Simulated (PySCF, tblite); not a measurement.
**C₅H₁₀AlBO: geometry, infrared bands and NMR shifts**

Aim: predict the infrared bands and NMR shifts of C₅H₁₀AlBO (`B[O][AlH]/[CH]=C\CC=C`).

Computed with tblite 0.8.0 and PySCF 2.14.0, with density-fitted response routines of our own, on a single molecule in the gas phase. Atoms count from 0, in the outputs and in this text.

## (1) Starting geometry

18 atoms, charge 0, multiplicity 1; geometry from: force field or distance geometry start.

Bonds of the start (Å): B0–O1 1.47, O1–Al2 1.84, Al2–C3 1.98, C3–C4 1.35, C4–C5 1.49, C5–C6 1.48, C6–C7 1.33, B0–H8 1.20, B0–H9 1.18, Al2–H10 1.63, C3–H11 1.10, C4–H12 1.10, C5–H13 1.10, C5–H14 1.13, C6–H15 1.09, C7–H16 1.07, C7–H17 1.09.

## (2) Geometry optimisation with GFN2-xTB

The job: settings as JSON, then the geometry in Å.

```
{"job": {"kind": "relax", "xc": "GFN2-xTB", "basis": "xTB"}, "charge": 0, "multiplicity": 1}
B      4.075500     1.095400    -0.501300
O      3.518000     0.051400     0.368500
Al     1.762900    -0.122200    -0.145600
C      0.499300    -1.086500     1.035000
C     -0.804100    -1.222000     0.723000
C     -1.338700    -0.639200    -0.539100
C     -2.404400     0.367800    -0.362000
C     -2.878700     0.749000     0.825400
H      3.400700     2.087500    -0.559400
H      4.440300     0.725000    -1.565200
H      1.423400     0.102200    -1.718900
H      0.891300    -1.522400     1.963300
H     -1.489100    -1.760800     1.394600
H     -1.570400    -1.441300    -1.256300
H     -0.474500    -0.064400    -0.986000
H     -2.826300     0.819800    -1.257300
H     -2.554900     0.376300     1.770200
H     -3.678900     1.490800     0.799600
```

Command:

```
OMP_NUM_THREADS=1 python probes_run.py task.json out
```

This one command runs all jobs of the session in turn.

The program printed:

```text
step      E/eV     max force
  0    -602.49875    3.617
  1    -602.90711    2.374
  2    -603.12812    4.120
  3    -603.34152    1.224
  4    -603.46359    1.238
  5    -603.55430    0.814
  6    -603.58218    0.671
  7    -603.61078    0.650
  8    -603.63911    0.753
  9    -603.67489    0.694
 10    -603.70594    0.379
 11    -603.72998    0.424
 12    -603.76750    0.823
 13    -603.81526    0.881
 14    -603.86949    0.588
 15    -603.92073    0.552
 16    -603.97266    0.490
 17    -604.02259    0.658
 18    -604.05442    0.572
 19    -604.07615    0.522
 20    -604.09868    0.449
 21    -604.12007    0.600
 22    -604.13991    0.477
 23    -604.15713    0.332
 24    -604.17407    0.308
 25    -604.18632    0.316
 26    -604.19782    0.333
 27    -604.21259    0.369
 28    -604.23013    0.342
 29    -604.24504    0.425
 30    -604.25547    0.252
 31    -604.26467    0.216
 32    -604.27305    0.198
 33    -604.28145    0.209
 34    -604.29005    0.210
 35    -604.29612    0.152
 36    -604.30055    0.145
 37    -604.30560    0.162
 38    -604.30974    0.169
 39    -604.31405    0.211
 40    -604.31929    0.167
 41    -604.32481    0.147
 42    -604.32888    0.107
 43    -604.33128    0.108
 44    -604.33335    0.110
 45    -604.33592    0.111
 46    -604.33833    0.107
 47    -604.34018    0.096
 48    -604.34185    0.086
 49    -604.34406    0.121
 50    -604.34727    0.179
 51    -604.35119    0.196
 52    -604.35444    0.151
 53    -604.35625    0.121
 54    -604.35751    0.082
 55    -604.35871    0.072
 56    -604.35974    0.059
 57    -604.36019    0.046
 58    -604.36074    0.045
 59    -604.36109    0.038
 60    -604.36138    0.042
 61    -604.36163    0.041
 62    -604.36198    0.051
 63    -604.36248    0.058
 64    -604.36313    0.057
 65    -604.36388    0.064
 66    -604.36476    0.071
 67    -604.36586    0.073
 68    -604.36716    0.087
 69    -604.36844    0.076
 70    -604.36939    0.067
 71    -604.37007    0.054
 72    -604.37074    0.075
 73    -604.37142    0.090
 74    -604.37198    0.077
 75    -604.37246    0.052
 76    -604.37293    0.065
 77    -604.37355    0.075
 78    -604.37431    0.091
 79    -604.37507    0.099
 80    -604.37572    0.067
 81    -604.37637    0.071
 82    -604.37702    0.055
 83    -604.37782    0.060
 84    -604.37865    0.055
 85    -604.37955    0.068
 86    -604.38036    0.072
 87    -604.38125    0.064
 88    -604.38213    0.073
 89    -604.38355    0.074
 90    -604.38543    0.090
 91    -604.38721    0.080
 92    -604.38855    0.079
 93    -604.38955    0.094
 94    -604.39056    0.083
 95    -604.39192    0.094
 96    -604.39294    0.147
 97    -604.39439    0.087
 98    -604.39541    0.076
 99    -604.39652    0.077
100    -604.39772    0.119
101    -604.39976    0.112
102    -604.40162    0.101
103    -604.40295    0.072
104    -604.40323    0.147
105    -604.40438    0.055
106    -604.40483    0.056
107    -604.40543    0.040
108    -604.40582    0.043
109    -604.40621    0.047
110    -604.40644    0.031
111    -604.40661    0.035
112    -604.40682    0.038
113    -604.40707    0.050
114    -604.40729    0.042
115    -604.40748    0.031
116    -604.40763    0.027
117    -604.40775    0.026
118    -604.40787    0.028
119    -604.40797    0.024
120    -604.40805    0.019
121    -604.40810    0.011
122    -604.40813    0.010
```

Along the way: (not every step is listed)

```tsv
step	energy from step 0 (eV)	largest force (eV/Å)
0	0.0000	3.6170
1	-0.4084	2.3737
2	-0.6294	4.1200
3	-0.8428	1.2237
4	-0.9648	1.2376
5	-1.0556	0.8136
6	-1.0834	0.6708
7	-1.1120	0.6498
8	-1.1404	0.7528
18	-1.5557	0.5716
28	-1.7314	0.3419
38	-1.8110	0.1685
48	-1.8431	0.0864
58	-1.8620	0.0446
68	-1.8684	0.0865
78	-1.8756	0.0913
88	-1.8834	0.0726
98	-1.8967	0.0764
108	-1.9071	0.0429
117	-1.9090	0.0259
118	-1.9091	0.0285
119	-1.9092	0.0239
120	-1.9093	0.0192
121	-1.9094	0.0114
122	-1.9094	0.0100
```

Distances of close pairs at the start and the end, largest changes first:

```tsv
bond	before (Å)	after (Å)	change (Å)
O1–Al2	1.837	1.669	-0.168
B0–O1	1.469	1.330	-0.138
Al2–H10	1.625	1.535	-0.090
C5–H14	1.130	1.099	-0.031
C5–C6	1.477	1.502	+0.025
B0–H8	1.201	1.179	-0.022
C7–H17	1.091	1.077	-0.015
C6–C7	1.334	1.320	-0.014
```

The end geometry stands in the next job.

## (3) Infrared spectrum with GFN2-xTB

The job: settings as JSON, then the geometry in Å.

```
{"job": {"kind": "ir", "xc": "GFN2-xTB", "basis": "xTB"}, "charge": 0, "multiplicity": 1}
B      4.255089     1.107105    -0.199108
O      3.047900     0.609982    -0.454653
Al     1.530134    -0.003160    -0.780667
C      0.546186    -0.896120     0.681117
C     -0.751639    -1.201913     0.660673
C     -1.635231    -0.923335    -0.511259
C     -2.727936     0.063394    -0.214890
C     -2.718492     0.925746     0.784132
H      4.385343     2.267666    -0.035100
H      5.183450     0.382645    -0.134965
H      1.119395     0.222731    -2.242385
H      1.097951    -1.137709     1.596154
H     -1.249424    -1.668229     1.508151
H     -2.093702    -1.855516    -0.856308
H     -1.012795    -0.532078    -1.327955
H     -3.558380     0.047553    -0.909183
H     -1.901187     0.976230     1.484738
H     -3.525420     1.621324     0.939851
```

The program printed:

```text
mode    cm-1     km/mol
  1      23.4      0.05
  2      39.6      0.04
  3      73.5      0.14
  4      76.2      0.09
  5      95.8      0.47
  6     149.6      1.09
  7     163.1      1.94
  8     204.8      0.52
  9     227.7      6.69
 10     291.3      1.40
 11     437.4      9.97
 12     465.8     56.41
 13     508.8     33.98
 14     579.4      7.72
 15     607.4     50.10
 16     649.5     55.74
 17     732.8    400.65
 18     740.4     36.48
 19     891.0    144.20
 20     892.2      6.42
 21     921.7      2.98
 22     945.4      0.14
 23     951.9      6.40
 24     970.2     57.88
 25    1002.9      7.00
 26    1023.0     12.90
 27    1089.1     15.99
 28    1130.1      0.87
 29    1202.3      3.98
 30    1205.2      0.65
 31    1278.1      4.56
 32    1292.1      6.51
 33    1320.7      4.51
 34    1348.9    571.44
 35    1408.9      1.43
 36    1430.1      5.46
 37    1635.8     63.87
 38    1714.5     16.52
 39    1820.8    318.06
 40    2543.7    195.32
 41    2554.9    210.09
 42    2889.1     42.18
 43    2891.4     25.43
 44    2941.3     30.70
 45    2982.1     85.52
 46    3050.8     48.31
 47    3101.7     17.08
 48    3127.0     53.93
```

The strongest bands and the atoms that carry them (share of the mass-weighted mode):

```tsv
cm⁻¹	km/mol	atoms
733	400.6	Al2 45 %, H10 31 %, B0 10 %
891	144.2	H9 36 %, H8 35 %, B0 27 %
1349	571.4	B0 48 %, O1 44 %
1636	63.9	C4 55 %, C3 40 %
1821	318.1	H10 96 %
2544	195.3	H9 50 %, H8 47 %
2555	210.1	H8 46 %, H9 43 %, B0 11 %
2982	85.5	H12 91 %
```

## (4) Nuclear shieldings: PBE0/pcSseg-1

The job, as its differences from that of step 3:

```diff
@@ -1,2 +1,2 @@
-{"job": {"kind": "ir", "xc": "GFN2-xTB", "basis": "xTB"}, "charge": 0, "multiplicity": 1}
+{"job": {"kind": "nmr", "xc": "PBE0", "basis": "pcSseg-1"}, "charge": 0, "multiplicity": 1}
 B      4.255089     1.107105    -0.199108
```

With the program's defaults for keys left out, this is: GIAO PBE0/pcSseg-1 NMR shielding, non-relativistic, gas phase.

The program printed:

```text
coarse grid: 15432 points
cycle   1  E = -538.3661741876  dE =  7.596e-01  |g| = 8.251e-01  |ddm| = 3.778e+00
cycle   2  E = -538.0997696687  dE =  2.664e-01  |g| = 1.420e+00  |ddm| = 1.530e+00
cycle   3  E = -538.4982540498  dE = -3.985e-01  |g| = 1.776e-01  |ddm| = 1.071e+00
cycle   4  E = -538.5048312470  dE = -6.577e-03  |g| = 5.200e-02  |ddm| = 1.862e-01
cycle   5  E = -538.5055349423  dE = -7.037e-04  |g| = 9.545e-03  |ddm| = 5.409e-02
cycle   6  E = -538.5055575689  dE = -2.263e-05  |g| = 3.297e-03  |ddm| = 1.295e-02
cycle   7  E = -538.5055601741  dE = -2.605e-06  |g| = 1.005e-03  |ddm| = 3.313e-03
final grid: 144072 points
cycle   8  E = -538.5629400539  dE = -3.919e-05  |g| = 9.967e-03  |ddm| = 3.202e-02
cycle   9  E = -538.5629188453  dE =  2.121e-05  |g| = 1.456e-02  |ddm| = 1.711e-02
cycle  10  E = -538.5629620405  dE = -4.320e-05  |g| = 1.871e-03  |ddm| = 1.053e-02
cycle  11  E = -538.5629627940  dE = -7.535e-07  |g| = 2.292e-04  |ddm| = 1.571e-03
cycle  12  E = -538.5629628047  dE = -1.069e-08  |g| = 8.219e-05  |ddm| = 2.728e-04
cycle  13  E = -538.5629628059  dE = -1.203e-09  |g| = 4.623e-05  |ddm| = 1.006e-04
cycle  14  E = -538.5629628065  dE = -5.552e-10  |g| = 1.070e-05  |ddm| = 4.945e-05
converged SCF energy = -538.5629628065

GIAO shielding tensors (ppm)
atom      isotropic    diamagn.    paramagn.     s11        s22        s33       span
  0 B       52.047     191.406    -139.359      7.420     45.194    103.526     96.106
  1 O       76.102     397.675    -321.573    -32.077     -1.030    261.412    293.489
  2 Al     395.964     797.123    -401.159    328.635    382.523    476.734    148.098
  3 C       45.911     258.253    -212.342    -55.675     35.676    157.733    213.408
  4 C       19.015     256.727    -237.711   -113.722     19.587    151.181    264.902
  5 C      141.343     251.148    -109.805    131.313    134.909    157.807     26.494
  6 C       41.491     255.929    -214.438    -78.595     43.624    159.443    238.039
  7 C       63.446     255.890    -192.444    -50.309     69.552    171.096    221.405
  8 H       26.007      30.294      -4.287     25.460     25.687     26.875      1.416
  9 H       26.006      29.231      -3.224     25.492     25.689     26.838      1.345
 10 H       26.770      29.977      -3.207     22.546     26.122     31.641      9.095
 11 H       25.524      31.631      -6.106     23.951     25.199     27.423      3.471
 12 H       24.367      32.073      -7.705     21.678     24.742     26.682      5.004
 13 H       28.538      30.196      -1.657     24.876     27.563     33.177      8.301
 14 H       28.127      33.402      -5.275     24.469     27.497     32.414      7.945
 15 H       25.318      29.008      -3.690     23.866     24.715     27.373      3.507
 16 H       26.279      33.368      -7.089     23.281     25.061     30.495      7.214
 17 H       26.147      27.822      -1.675     23.792     25.520     29.130      5.338
```

Wall time 58 s (1 thread of Arm Neoverse N1, shared host); peak memory 0.84 GiB.

Shifts follow as δ = σ(reference) − σ, with reference shieldings (ppm) from runs at the same level and on the same kind of geometry: 1H TMS 31.72, 13C TMS 186.9, 17O H2O 336.1, 11B BF3·OEt2 100.1, 27Al AlH4- 490.0. The references are single molecules in the gas phase, so shifts against H2O, NH3, PH3, H3PO4 or CFCl3 are not on the usual liquid scales and can be off by tens of ppm. Shifts against hydride references such as AlH4− lie on their own scale. Atoms listed in one row are averaged.

```tsv
atoms	environment	σ (ppm)	δ (ppm)
C4	alkene CH	19.0	167.9
C6	alkene CH	41.5	145.4
C3	alkene CH	45.9	141.0
C7	terminal =CH2 carbon	63.4	123.5
C5	allylic sp3 CH2	141.3	45.6
H12	hydrogen on an alkene CH	24.37	7.35
H15	hydrogen on an alkene CH	25.32	6.40
H11	hydrogen on an alkene CH	25.52	6.19
H8, H9	hydrogen on a boron bonded to O	26.01	5.71
H17	hydrogen on a terminal =CH2 carbon	26.15	5.57
H16	hydrogen on a terminal =CH2 carbon	26.28	5.44
H10	hydrogen on an aluminium bonded to C, O	26.77	4.95
H13, H14	hydrogen on an allylic sp3 CH2	28.33	3.38
B0	boron bonded to O, 2 H	52.0	48.0
O1	oxygen bonded to Al, B	76.1	260.0
Al2	aluminium bonded to C, O, H	396.0	94.0
```

The run also stored atomic charges by several schemes (e):

```tsv
atoms	Mulliken	IAO	Hirshfeld	ESP fit
B0	0.29	0.17	0.17	0.46
O1	-0.62	-0.61	-0.30	-0.58
Al2	1.01	1.00	0.58	1.09
C3	-0.47	-0.51	-0.21	-0.65
C4	-0.15	-0.09	-0.02	-0.04
C5	-0.15	-0.27	-0.07	-0.18
C6	-0.26	-0.13	-0.04	0.04
C7	-0.14	-0.33	-0.11	-0.55
```

Mayer bond orders: B0–O1 1.26, O1–Al2 0.84, Al2–C3 0.88, C3–C4 1.88, C4–C5 1.04, C5–C6 1.03, C6–C7 1.99.

## (5) Outcome

| quantity | value |
| --- | --- |
| strongest single infrared mode (GFN2-xTB) | 1349 cm⁻¹, 571 km/mol |
| zero-point energy (GFN2-xTB) | 82.4 kcal/mol |
| 13C shifts against TMS (PBE0/pcSseg-1) | 167.9, 145.4, 141.0, 123.5, 45.6 ppm |
| 1H shifts against TMS (PBE0/pcSseg-1, means over atoms taken as alike) | 7.35, 6.40, 6.19, 5.71, 5.57, 5.44, 4.95, 3.38 ppm |
| 11B shifts against BF3·OEt2 (PBE0/pcSseg-1) | 48.0 ppm |
| 17O shifts against H2O (PBE0/pcSseg-1) | 260.0 ppm |
| 27Al shifts against AlH4- (PBE0/pcSseg-1) | 94.0 ppm |

**Reading.** Over 122 steps the energy fell by 1.909 eV; of the close pairs, O1–Al2 changed most, 1.837 to 1.669 Å. No mode is imaginary among the 48: a minimum at this level. The strongest single mode, at 1349 cm⁻¹, moves mainly B0 and O1. Unscaled tight-binding wavenumbers are off by several per cent, some by more. Its intensities can rank the bands wrongly. At PBE0/pcSseg-1: The widest tensor belongs to O1: span 293 ppm, with a paramagnetic part of -322 ppm.
